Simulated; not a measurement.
# CuGe2: the cost of one run

Method: DFT PBE, scalar-relativistic, plane waves, PAW.

## 1. Starting point

The structure is tetragonal, space group I4_1/amd (No. 141). The conventional cell has a = 3.830 Å, b = 3.830 Å, c = 13.317 Å, α = 90.00°, β = 90.00°, γ = 90.00°. Cu (site symmetry -4m2) has 12 Ge at 2.93 Å as nearest neighbours. Ge (site symmetry 2mm) has 3 Ge at 2.21 to 2.22 Å as nearest neighbours.

Structure file:

```cif
data_structure
_symmetry_space_group_name_H-M 'P 1'
_symmetry_Int_Tables_number 1
_cell_length_a 7.1884
_cell_length_b 7.1884
_cell_length_c 7.1884
_cell_angle_alpha 149.098
_cell_angle_beta 149.098
_cell_angle_gamma 44.267
_cell_volume 97.68
loop_
_atom_site_label
_atom_site_type_symbol
_atom_site_fract_x
_atom_site_fract_y
_atom_site_fract_z
_atom_site_occupancy
Cu1 Cu 0.00000 0.00000 0.00000 1
Cu2 Cu 0.75000 0.25000 0.50000 1
Ge1 Ge 0.41650 0.41650 0.00000 1
Ge2 Ge 0.16650 0.66650 0.50000 1
Ge3 Ge 0.33350 0.83350 0.50000 1
Ge4 Ge 0.58350 0.58350 0.00000 1
```

(A quick probe on a coarse mesh, which set the mesh and smearing, is not shown.)

## 3. A loose first relaxation

File input.yaml:

```yaml
crystal:
  lattice:
    - [-1.9150718255, 1.9150718255, 6.6586573944]
    - [1.9150718255, -1.9150718255, 6.6586573944]
    - [1.9150718255, 1.9150718255, -6.6586573944]
  atoms:
    - { symbol: Cu, position: [0.0, 0.0, 0.0] }
    - { symbol: Cu, position: [0.75, 0.25, 0.5] }
    - { symbol: Ge, position: [0.4165, 0.4165, 0.0] }
    - { symbol: Ge, position: [0.1665, 0.6665, 0.5] }
    - { symbol: Ge, position: [0.3335, 0.8335, 0.5] }
    - { symbol: Ge, position: [0.5835, 0.5835, 0.0] }
basis:
  ecutwfc: 420
kpoints:
  mp_grid: { grid: [6, 6, 6] }
hamiltonian:
  xc: pbe
scf:
  occupations: { method: gaussian, width: 0.1 }
  lower_state_search: "off"
output:
  forces: true
  stress: true
  eigenvalues: true
relax:
  adjacent_minimum: "off"
  f_tol: 0.04
  max_steps: 70
  cell: { stress_tol: 0.4 }
```

What time and memory should one allow on 1 thread of an x86-64 CPU, shared host?

About 5.2 min, with a peak of 0.51 GiB.
